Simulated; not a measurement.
# SnH2+ (doublet): inputs that go wrong at scale of all distances = 2.389

2 inputs are run for SnH2+ (doublet) as typed; the log has to tell whether the result can be used and what must change.

Program: an electronic-structure code, Gaussian basis. Level of theory: the settings change from run to run. These are calculated values, not measurements.

9 further runs of the same task are left out: 7 that didn't finish, 2 set aside as unsound or not needed.

## Step 1: What is computed

The geometry derives from a PBE0/def2-TZVP stationary point (not a proven minimum). All distances are scaled together. No spin-orbit coupling is included. Elements past krypton take def2 core potentials.

3 atoms, charge 1, spin multiplicity 2.

Atoms are counted from 1 here; the program's logs count them from 0.

No contacts short enough for the rule that draws bonds.

## Step 2: Try 1

Input file in.yaml:

```yaml
crystal:
  periodic: [false, false, false]
  atoms:
    - {symbol: Sn, position_ang: [0.000000, 0.000000, 0.000000]}
    - {symbol: H, position_ang: [0.000000, 0.000000, -3.954751]}
    - {symbol: H, position_ang: [0.000000, 0.000000, 3.954751]}
basis:
  gaussian: {orbitals: def2-SVPD}
total_charge: 1
magnetization: {spin_polarized: true, initial_magnetization: 2}
hamiltonian: {pseudopotentials: {relativity: scalar}}
correlation: {method: ccsd_t, electrons: valence}
scf: {lower_state_search: off}
```

Started as:

```sh
dft run in.yaml --threads 1 --pin off --events-out ev --progress --plain --max-ram 2393MiB
```

What it wrote:

```text
Error: a molecule whose nuclei and cores have a total charge of 24 cannot have a net charge of 1 together with 2 unpaired electrons
```

Run time: 0.03 s. Hardware: 1 thread of Arm Neoverse V1, shared host.

**Diagnosis.** The run was refused. The number of unpaired electrons doesn't fit the electron count. Cure: make charge and initial_magnetization agree.

## Step 3: Try 2

Input file in.yaml:

```yaml
crystal:
  periodic: [false, false, false]
  atoms:
    - {symbol: Sn, position_ang: [0.000000, 0.000000, 0.000000]}
    - {symbol: H, position_ang: [0.000000, 0.000000, -3.954751]}
    - {symbol: H, position_ang: [0.000000, 0.000000, 3.954751]}
basis:
  gaussian: {orbitals: def2-SVPD}
total_charge: 1
magnetization: {spin_polarized: true, initial_magnetization: 2}
hamiltonian: {xc: hf}
output: {orbitals: {seedname: orbitals}}
```

Launched as before.

What it wrote:

```text
Error: a molecule whose nuclei and cores have a total charge of 24 cannot have a net charge of 1 together with 2 unpaired electrons
```

Wall time 0.03 s (1 thread of Arm Neoverse V1, shared host).

Diagnosis: The run was refused. The number of unpaired electrons doesn't fit the electron count. To mend it, make charge and initial_magnetization agree.

## Step 4: Summary

```tsv
try	level	ended	cause	time
1	CCSD(T) on UHF/def2-SVPD	refused	the number of unpaired electrons doesn't fit the electron count	0.03 s
2	HF/def2-SVPD	refused	the number of unpaired electrons doesn't fit the electron count	0.03 s
```

2 refused.
